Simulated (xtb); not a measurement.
# GFN-FF run of GaSiH3S2 (SMILES [SiH2]1S[S][GaH]1)

What is the energy change on altering one bond length of GaSiH3S2 at GFN-FF? 

The calculation is run with xtb 6.7.1.

7 further runs of the same task are left out: 7 set aside as unsound or not needed.

## Step 1: The structure to begin with

The species is GaSiH3S2 (7 atoms), meant as a singlet with charge 0. As SMILES, `[SiH2]1S[S][GaH]1`. The shape comes from GFN2-xTB, which is rough for such elements, and wasn't checked as a minimum.

Bond lengths: Si1–S2 2.197 Å, S2–S3 2.101 Å, Si1–Ga4 2.452 Å, S3–Ga4 2.293 Å, Si1–H5 1.474 Å, Si1–H6 1.471 Å, Ga4–H7 1.627 Å. Some angles: Si1–S2–S3 100.1°, S2–Si1–Ga4 82.5°, S2–S3–Ga4 88.6°, Si1–Ga4–S3 87.9°, S2–Si1–H5 108.2°, S2–Si1–H6 106.7°, Ga4–Si1–H5 118.4°, Ga4–Si1–H6 124.4°, Si1–Ga4–H7 151.2°, S3–Ga4–H7 120.8°.

## Step 2: Energy and forces at GFN-FF

File in.coord:

```
$coord angs
    -0.8202200     0.7138900     0.3666700  Si
    -0.1429900    -0.9126100     1.6788500  S
     1.4416200    -1.6779000     0.5309000  S
     0.8047800    -0.2838500    -1.1749200  Ga
    -0.4813900     1.9963900     1.0091500  H
    -2.2790000     0.5752900     0.2407500  H
     1.4772100    -0.4112200    -2.6514100  H
$end
```

Command:

```
$ xtb in.coord --gff --grad --chrg 0 > in.out
```

What it wrote:

```text
* xtb version 6.7.1
   ID    Z sym.   atoms
    1   14 Si     1
    2   16 S      2, 3
    3   31 Ga     4
    4    1 H      5-7

           -------------------------------------------------
          |                Calculation Setup                |
           -------------------------------------------------

          program call               : xtb in.coord --gff --grad --chrg 0
          coordinate file            : in.coord
          omp threads                :                     1

          ==================== Thresholds ====================
          CN  :   150.00000
          rep :   500.00000
          disp:  2500.00000
          HB1 :   250.00000
          HB2 :   450.00000

          Pauling EN used:
          Z : 1  EN :  2.20
          Z :14  EN :  1.90
          Z :16  EN :  2.58
          Z :31  EN :  1.81
          electric field strengths (au): 0.000

           -------------------------------------------------
          |           Force Field Initialization            |
           -------------------------------------------------

          distances ...
          ----------------------------------------
          generating topology and atomic info file ...
          pair mat ...
          computing topology distances matrix with Floyd-Warshall algo ...
          making topology EEQ charges ...
          #fragments for EEQ constrain: 1
          ----------------------------------------
          generating topology and atomic info file ...
          pair mat ...
          computing topology distances matrix with Floyd-Warshall algo ...
          making topology EEQ charges ...
          #fragments for EEQ constrain: 1
          rings ...
          # BATM   13
          # H in HB   3

  atom   neighbors  erfCN metchar sp-hybrid imet pi  qest     coordinates
    1  Si      4    3.44   0.05         3    0    0   0.072   -1.549991    1.349057    0.692906
    2  S       2    2.09   0.00         3    0    0  -0.078   -0.270212   -1.724583    3.172567
    3  S       2    1.92   0.00         3    0    0  -0.061    2.724267   -3.170771    1.003256
    4  Ga      3    2.85   0.19         2    1    0   0.026    1.520814   -0.536399   -2.220277
    5  H       1    0.96   0.01         0    0    0   0.010   -0.909695    3.772630    1.907017
    6  H       1    0.96   0.01         0    0    0   0.010   -4.306686    1.087141    0.454952
    7  H       1    0.93   0.02         0    0    0   0.021    2.791522   -0.777093   -5.010439

          #atoms :   7
          #bonds :   7
          #angl  :   11
          #tors  :   12
          #nmol  :   1
          #optfrag :   1
           -------------------------------------------------
          |                   G F N - F F                   |
          |          A general generic force-field          |
          |                  Version 1.0.3                  |
           -------------------------------------------------
          Number of HB bonds (bound hydrogen)     42
          Number of HB bonds (unbound hydrogen)   12
          Number of XB bonds                      0

 E+G (total)                   0 d,  0 h,  0 min,  0.000 sec
 distance/D3 list               ...        0 min,  0.000 sec (  0.798%)
 non bonded repulsion           ...        0 min,  0.000 sec ( 13.695%)
 dCN                            ...        0 min,  0.000 sec (  3.330%)
 EEQ energy and q               ...        0 min,  0.000 sec ( 14.938%)
 D3                             ...        0 min,  0.000 sec (  8.974%)
 EEQ gradient                   ...        0 min,  0.000 sec (  5.298%)
 bonds                          ...        0 min,  0.000 sec (  7.655%)
 bend and torsion               ...        0 min,  0.000 sec ( 11.867%)
 bonded ATM                     ...        0 min,  0.000 sec (  3.588%)
 HB/XB (incl list setup)        ...        0 min,  0.000 sec ( 16.590%)

         :::::::::::::::::::::::::::::::::::::::::::::::::::::
         ::                     SUMMARY                     ::
         :::::::::::::::::::::::::::::::::::::::::::::::::::::
         :: total energy              -0.553241846091 Eh    ::
         :: gradient norm              0.030564114187 Eh/a0 ::
         ::.................................................::
         :: bond energy               -0.581707934888 Eh    ::
         :: angle energy               0.012072393121 Eh    ::
         :: torsion energy             0.003026812311 Eh    ::
         :: repulsion energy           0.022448369477 Eh    ::
         :: electrostat energy        -0.004301263209 Eh    ::
         :: dispersion energy         -0.004791336292 Eh    ::
         :: HB energy                  0.000000000000 Eh    ::
         :: XB energy                  0.000000000000 Eh    ::
         :: bonded atm energy          0.000011113388 Eh    ::
         :: external energy            0.000000000000 Eh    ::
         :: add. restraining           0.000000000000 Eh    ::
         :: total charge              -0.000000000000 e     ::
         :::::::::::::::::::::::::::::::::::::::::::::::::::::

           -------------------------------------------------
          |                Property Printout                |
           -------------------------------------------------

molecular dipole:
                 x           y           z       tot (Debye)
 q only:       -0.234       0.493      -0.446       1.791

           -------------------------------------------------
          | TOTAL ENERGY               -0.553241846091 Eh   |
          | GRADIENT NORM               0.030564114187 Eh/α |
           -------------------------------------------------
########################################################################
[WARNING] Runtime exception occurred
-1- gfnff_setup: Could not read topology file.
########################################################################

------------------------------------------------------------------------
------------------------------------------------------------------------
 total:
 * wall-time:     0 d,  0 h,  0 min,  0.003 sec
 *  cpu-time:     0 d,  0 h,  0 min,  0.003 sec
 * ratio c/w:     0.999 speedup
 SCF:
 * wall-time:     0 d,  0 h,  0 min,  0.000 sec
 *  cpu-time:     0 d,  0 h,  0 min,  0.000 sec
 * ratio c/w:     0.994 speedup
```

Standard error:

```text
normal termination of xtb
```

Run time: 0.031 s. Hardware: 1 thread of Intel Xeon Platinum 8259CL at 2.50GHz (Skylake/Cascade Lake), shared host.

## Step 3: The distorted shape at the same level

File coord:

```
$coord
     -1.646040271677      0.985503512349      0.510779743403  si
     -0.366261048297     -2.088136029355      2.990440569615  s
      2.628217866047     -3.534324535270      0.821129464851  s
      1.424764680840     -0.899951831235     -2.402403153058  ga
     -0.909695259134      3.772630337942      1.907017118666  h
     -4.402734947758      0.723587471476      0.272825429791  h
      2.695473218822     -1.140646247729     -5.192564878807  h
$end
```

Command:

```
$ xtb -c 0 --gff --grad -- coord > coord.out
```

What it wrote:

```text
* xtb version 6.7.1
   ID    Z sym.   atoms
    1   14 si     1
    2   16 s      2, 3
    3   31 ga     4
    4    1 h      5-7

           -------------------------------------------------
          |                Calculation Setup                |
           -------------------------------------------------

          program call               : xtb -c 0 --gff --grad -- coord
          coordinate file            : coord
          omp threads                :                     1

          ==================== Thresholds ====================
          CN  :   150.00000
          rep :   500.00000
          disp:  2500.00000
          HB1 :   250.00000
          HB2 :   450.00000

          Pauling EN used:
          Z : 1  EN :  2.20
          Z :14  EN :  1.90
          Z :16  EN :  2.58
          Z :31  EN :  1.81
          electric field strengths (au): 0.000

           -------------------------------------------------
          |           Force Field Initialization            |
           -------------------------------------------------

          distances ...
          ----------------------------------------
          generating topology and atomic info file ...
          pair mat ...
          computing topology distances matrix with Floyd-Warshall algo ...
          making topology EEQ charges ...
          #fragments for EEQ constrain: 1
          ----------------------------------------
          generating topology and atomic info file ...
          pair mat ...
          computing topology distances matrix with Floyd-Warshall algo ...
          making topology EEQ charges ...
          #fragments for EEQ constrain: 1
          rings ...
          # BATM   13
          # H in HB   3

  atom   neighbors  erfCN metchar sp-hybrid imet pi  qest     coordinates
    1  si      4    3.29   0.15         3    0    0   0.072   -1.646040    0.985504    0.510780
    2  s       2    2.09   0.00         3    0    0  -0.078   -0.366261   -2.088136    2.990441
    3  s       2    1.92   0.00         3    0    0  -0.061    2.628218   -3.534325    0.821129
    4  ga      3    2.85   0.19         2    1    0   0.026    1.424765   -0.899952   -2.402403
    5  h       1    0.74   0.07         0    0    0   0.010   -0.909695    3.772630    1.907017
    6  h       1    0.96   0.01         0    0    0   0.010   -4.402735    0.723587    0.272825
    7  h       1    0.93   0.02         0    0    0   0.021    2.695473   -1.140646   -5.192565

          #atoms :   7
          #bonds :   7
          #angl  :   11
          #tors  :   12
          #nmol  :   1
          #optfrag :   1
           -------------------------------------------------
          |                   G F N - F F                   |
          |          A general generic force-field          |
          |                  Version 1.0.3                  |
           -------------------------------------------------
          Number of HB bonds (bound hydrogen)     42
          Number of HB bonds (unbound hydrogen)   12
          Number of XB bonds                      0

 E+G (total)                   0 d,  0 h,  0 min,  0.000 sec
 distance/D3 list               ...        0 min,  0.000 sec (  0.981%)
 non bonded repulsion           ...        0 min,  0.000 sec ( 14.051%)
 dCN                            ...        0 min,  0.000 sec (  3.737%)
 EEQ energy and q               ...        0 min,  0.000 sec (  9.263%)
 D3                             ...        0 min,  0.000 sec (  9.249%)
 EEQ gradient                   ...        0 min,  0.000 sec (  5.096%)
 bonds                          ...        0 min,  0.000 sec (  7.813%)
 bend and torsion               ...        0 min,  0.000 sec ( 20.177%)
 bonded ATM                     ...        0 min,  0.000 sec (  4.290%)
 HB/XB (incl list setup)        ...        0 min,  0.000 sec ( 18.234%)

         :::::::::::::::::::::::::::::::::::::::::::::::::::::
         ::                     SUMMARY                     ::
         :::::::::::::::::::::::::::::::::::::::::::::::::::::
         :: total energy              -0.538261523040 Eh    ::
         :: gradient norm              0.089217437539 Eh/a0 ::
         ::.................................................::
         :: bond energy               -0.562369542284 Eh    ::
         :: angle energy               0.010210965800 Eh    ::
         :: torsion energy             0.003008704940 Eh    ::
         :: repulsion energy           0.020039171469 Eh    ::
         :: electrostat energy        -0.004274564964 Eh    ::
         :: dispersion energy         -0.004888987050 Eh    ::
         :: HB energy                  0.000000000000 Eh    ::
         :: XB energy                  0.000000000000 Eh    ::
         :: bonded atm energy          0.000012729049 Eh    ::
         :: external energy            0.000000000000 Eh    ::
         :: add. restraining           0.000000000000 Eh    ::
         :: total charge               0.000000000000 e     ::
         :::::::::::::::::::::::::::::::::::::::::::::::::::::

           -------------------------------------------------
          |                Property Printout                |
           -------------------------------------------------

molecular dipole:
                 x           y           z       tot (Debye)
 q only:       -0.234       0.506      -0.439       1.804

           -------------------------------------------------
          | TOTAL ENERGY               -0.538261523040 Eh   |
          | GRADIENT NORM               0.089217437539 Eh/α |
           -------------------------------------------------
########################################################################
[WARNING] Runtime exception occurred
-1- gfnff_setup: Could not read topology file.
########################################################################

------------------------------------------------------------------------
------------------------------------------------------------------------
 total:
 * wall-time:     0 d,  0 h,  0 min,  0.003 sec
 *  cpu-time:     0 d,  0 h,  0 min,  0.003 sec
 * ratio c/w:     0.999 speedup
 SCF:
 * wall-time:     0 d,  0 h,  0 min,  0.000 sec
 *  cpu-time:     0 d,  0 h,  0 min,  0.000 sec
 * ratio c/w:     0.998 speedup
```

Standard error:

```text
normal termination of xtb
```

Wall time 0.03 s (1 thread of Intel Xeon Platinum 8259CL at 2.50GHz (Skylake/Cascade Lake), shared host).

## Step 4: Results

At GFN-FF:

| quantity | value |
| --- | --- |
| first shape: steric energy (arbitrary zero) | -0.55324 Eh |
| first shape: dipole moment (from atomic charges) | 1.79 D |
| first shape: dispersion energy | -12.58 kJ/mol |
| first shape: largest force on an atom | 1.008 eV/Å |
| distorted shape: steric energy (arbitrary zero) | -0.53826 Eh |
| distorted shape: dipole moment (from atomic charges) | 1.80 D |
| distorted shape: dispersion energy | -12.84 kJ/mol |
| distorted shape: largest force on an atom | 3.334 eV/Å |
| energy change with the Si1–H5 bond stretched from 1.474 to 1.695 Å | 0.408 eV |

In words: With the Si1–H5 bond stretched from 1.474 to 1.695 Å the energy rises by 0.41 eV (39.3 kJ/mol). The first shape isn't relaxed at this level, so the change isn't measured from a minimum. The largest force (first shape) is 1.01 eV/Å: the shape isn't a stationary point for this species at this level.
